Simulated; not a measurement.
# He⁺ in 1s1: an all-electron calculation

Aim: the levels, the sizes of the orbitals and the parts of the energy of the helium ion He+.

Method: scalar-relativistic Kohn-Sham, RPBE, spin-polarised, spherical densities, point nucleus; open shells are filled with parallel spins first. Code: a radial shooting solver on a logarithmic mesh, Libxc functionals.

## Step 1: The system

| Item | Value |
| --- | --- |
| element | helium (Z = 2) |
| charge | +1 |
| electrons | 1 |
| configuration | 1s1 |

Outer shells as boxes (Hund's rule):

He⁺
```
1s [↑ ]
```

In the logs a row gives level, spin channel, occupation and eigenvalue; Etot, Ekin, Encl (electron-nucleus), Eh (Hartree) and Exc are energies, all in hartree; err is the last residual, it the number of iterations.

## Step 2: The calculation

Settings of this run:

```text
Z 2
configuration 1s1 2s0 2p0
relativity scalar-relativistic
functional rpbe,pbe
spin polarised
nucleus point
c 137.035999084
```

Output:

```text
1s      1   1.0000          -1.54992048
2s      1   0.0000          -0.23382789
2p      1   0.0000          -0.20309228
Etot -2.00441197852986
Ekin 1.998715687600415
Encl -3.9980863785163727
Eh 0.6207129734236425
Exc -0.6257542610375448
err 1.3410924360010732e-09
it 16
```

## Step 3: Radial structure

From the orbitals of this run (lengths in bohr):

```tsv
level	occupation	energy (eV)	<r>	outermost maximum (interpolated)	90 % within	nodes
1s up	1	-42.175	0.7588	0.495	1.36	0
```

The radial density on a logarithmic grid:

```tsv
r (bohr)	4πr²ρ (e/bohr)
0.0269	0.02129
0.0339	0.03291
0.0425	0.04975
0.0536	0.07563
0.0670	0.1121
0.0845	0.1660
0.106	0.2382
0.133	0.3385
0.167	0.4622
0.210	0.6154
0.263	0.7766
0.332	0.9338
0.415	1.042
0.524	1.069
0.655	0.9847
0.826	0.7887
1.03	0.5405
1.30	0.2975
1.63	0.1322
2.06	0.04203
2.57	0.009355
```

Slater integrals of the outer shells (eV):

```tsv
integral	shells	value
F0	1s, 1s	33.781
```

X-ray form factor f at sin θ/λ (1/Å): 0.05: 0.99, 0.15: 0.88, 0.25: 0.72, 0.4: 0.48, 0.6: 0.25, 1: 0.07, 1.5: 0.02.

## Step 4: Summary of results

| quantity | value |
| --- | --- |
| total energy | -2.00441 hartree |
| exchange-correlation share of it | 31.22 % |
| −T/E | 0.9972 |
| highest occupied level | 1s up, -42.175 eV |
| most extended occupied level | 1s up, <r> = 0.759 bohr |
| radius at density 0.001 e/bohr³ | 1.99 bohr |
| maxima of the radial density | 1 |
| ionisation energy, NIST | 54.418 (theory) eV |

What this shows: The radial density shows 1 maxima for 1 occupied principal shells. The top level binds by 42.175 eV, 78 % of the NIST ionisation energy of 54.418 eV; the potential of a semilocal functional falls off too fast, so its top eigenvalue is too shallow. 

Run time: the run behind this needed 0.05 s on one thread (processor not recorded).
